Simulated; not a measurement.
**CH5Cl3GaN (SMILES C[NH2]->[Ga]([Cl])([Cl])[Cl]) at RASSCF(6,8)/6-31G(d,p) (Cartesian functions, max holes 2, max particles 1, paw set gaussian, ras orbitals (2, 2, 4))**

What is the energy difference between two shapes of CH5Cl3GaN at RASSCF(6,8)/6-31G** (Cartesian functions, max holes 2, max particles 1, paw set gaussian, ras orbitals (2, 2, 4))? 

The calculation is run with an electronic-structure code.

3 further runs of the same task are left out: 3 set aside as unsound or not needed.

## 1. The structure to begin with

CH5Cl3GaN: 11 atoms, total charge 0, spin state singlet. SMILES: `C[NH2]->[Ga]([Cl])([Cl])[Cl]`. The shape comes from GFN2-xTB, which is rough for such elements, and wasn't checked as a minimum.

Bond lengths: Ga1–N2 2.267 Å, N2–C3 1.467 Å, Ga1–Cl9 2.103 Å, Ga1–Cl10 2.104 Å, Ga1–Cl11 2.108 Å, N2–H4 1.021 Å, N2–H5 1.021 Å, C3–H6 1.093 Å, C3–H7 1.090 Å, C3–H8 1.090 Å. Some angles: Ga1–N2–C3 115.7°, N2–Ga1–Cl9 99.1°, N2–Ga1–Cl10 99.0°, N2–Ga1–Cl11 97.0°, Cl9–Ga1–Cl10 118.1°, Cl9–Ga1–Cl11 117.9°, Cl10–Ga1–Cl11 117.8°, Ga1–N2–H4 106.9°, Ga1–N2–H5 106.7°, C3–N2–H4 110.1°.

## 2. The energy at RASSCF(6,8)/6-31G(d,p) (Cartesian functions, max holes 2, max particles 1, paw set gaussian, ras orbitals (2, 2, 4))

Input file run.yaml:

```yaml
crystal:
  periodic: [false, false, false]
  atoms:
    - {symbol: Ga, position_ang: [-0.239800, -0.391560, -1.688130]}
    - {symbol: "N", position_ang: [-0.244500, -0.412960, 0.578880]}
    - {symbol: C, position_ang: [0.432330, 0.715250, 1.226740]}
    - {symbol: H, position_ang: [0.185950, -1.292190, 0.867470]}
    - {symbol: H, position_ang: [-1.221900, -0.448960, 0.870410]}
    - {symbol: H, position_ang: [0.387900, 0.646420, 2.316620]}
    - {symbol: H, position_ang: [1.474210, 0.732900, 0.907240]}
    - {symbol: H, position_ang: [-0.039100, 1.643050, 0.902910]}
    - {symbol: Cl, position_ang: [1.837800, -0.404820, -2.016420]}
    - {symbol: Cl, position_ang: [-1.280780, 1.409710, -2.001920]}
    - {symbol: Cl, position_ang: [-1.292100, -2.196840, -1.963820]}
basis:
  gaussian: {orbitals: 6-31G_st__st_.json}
correlation:
  active_space: {ras: {orbitals: [2, 2, 4], electrons: 6, max_holes: 2, max_particles: 1}}
  electrons: outside_noble_gas
```

The basis set 6-31G** is read from a file made from the Basis Set Exchange's data (not shown).

Started as:

```bash
$ dft run run.yaml --threads 1 --pin off --max-ram 3480MiB --events-out events.jsonl --progress --plain --runs-dir runs
```

The log of the run:

```text
Warning: RAYON_NUM_THREADS=1 ignored (pool sized by the plan → 1); use --threads N
Functional definition: HF
  name "HF"
  exchange = exact_x
  correlation = 0
1351 factors; integrals over basis functions are off by at most 1.2e-3 eV
mean field evaluation 1: about -92431.2274 eV, gradient 2.8e1 eV
mean field evaluation 2: about -92431.2764 eV, gradient 2.8e1 eV
mean field evaluation 4: about -92433.3625 eV, gradient 4.1e0 eV
mean field evaluation 8: about -92433.3942 eV, gradient 1.1e-4 eV
mean field -92433.39419067 eV, -3396.8645829021 hartree, gradient 3.0e-6 eV, S^2 0.000000; 0 other end points of the search recorded, 0 dependent functions left out
reference -92433.39419067 eV, -3396.8645829021 hartree; 50, 50 occupied and 97, 97 virtual orbitals, 1351 factors
state -92434.86026558 eV, -3396.9184601616 hartree
Total energy: -92434.86026558 eV, -3396.9184601616 hartree
```

Run time: 6.1 min. Hardware: 1 thread of Intel Xeon at 2.70GHz, shared host; peak memory 0.72 GiB.

## 3. The distorted shape at the same level

Input file run.yaml:

```yaml
crystal:
  periodic: [false, false, false]
  atoms:
    - {symbol: Ga, position_ang: [-0.244764, -0.367769, -1.719390]}
    - {symbol: "N", position_ang: [-0.258945, -0.414936, 0.579574]}
    - {symbol: C, position_ang: [0.437963, 0.709824, 1.226805]}
    - {symbol: H, position_ang: [0.210677, -1.265232, 0.864381]}
    - {symbol: H, position_ang: [-1.261216, -0.440970, 0.862625]}
    - {symbol: H, position_ang: [0.421320, 0.648790, 2.318379]}
    - {symbol: H, position_ang: [1.504508, 0.737684, 0.888490]}
    - {symbol: H, position_ang: [-0.018124, 1.654981, 0.896300]}
    - {symbol: Cl, position_ang: [1.822620, -0.438534, -2.033650]}
    - {symbol: Cl, position_ang: [-1.270464, 1.360875, -1.987486]}
    - {symbol: Cl, position_ang: [-1.254358, -2.177002, -1.936819]}
basis:
  gaussian: {orbitals: 6-31G_st__st_.json}
correlation:
  active_space: {ras: {orbitals: [2, 2, 4], electrons: 6, max_holes: 2, max_particles: 1}}
  electrons: outside_noble_gas
```

The basis set 6-31G** is read from a file made from the Basis Set Exchange's data (not shown).

Started as:

```bash
$ dft run run.yaml --threads 1 --pin off --max-ram 3480MiB --events-out events.jsonl --progress --plain --runs-dir runs
```

The log of the run:

```text
Warning: RAYON_NUM_THREADS=1 ignored (pool sized by the plan → 1); use --threads N
Functional definition: HF
  name "HF"
  exchange = exact_x
  correlation = 0
1353 factors; integrals over basis functions are off by at most 1.1e-3 eV
mean field evaluation 1: about -92430.9652 eV, gradient 2.7e1 eV
mean field evaluation 2: about -92431.0165 eV, gradient 2.7e1 eV
mean field evaluation 4: about -92433.0443 eV, gradient 4.1e0 eV
mean field evaluation 8: about -92433.0753 eV, gradient 1.1e-4 eV
mean field -92433.07525732 eV, -3396.8528623179 hartree, gradient 3.0e-6 eV, S^2 0.000000; 0 other end points of the search recorded, 0 dependent functions left out
reference -92433.07525732 eV, -3396.8528623179 hartree; 50, 50 occupied and 97, 97 virtual orbitals, 1353 factors
state -92434.55833918 eV, -3396.9073645710 hartree
Total energy: -92434.55833918 eV, -3396.9073645710 hartree
```

It took 9.5 min on 1 thread of Intel Xeon at 2.70GHz, shared host; peak memory 0.73 GiB.

## 4. Outcome

Level: RASSCF(6,8)/6-31G** (Cartesian functions, max holes 2, max particles 1, paw set gaussian, ras orbitals (2, 2, 4)).

| quantity | value |
| --- | --- |
| first shape: total energy | -3396.91846 Eh |
| distorted shape: total energy | -3396.90736 Eh |
| energy change with the atoms displaced | 0.302 eV |

With the atoms displaced the energy rises by 0.30 eV (7.0 kcal/mol). The first shape isn't relaxed at this level, so the change isn't measured from a minimum.
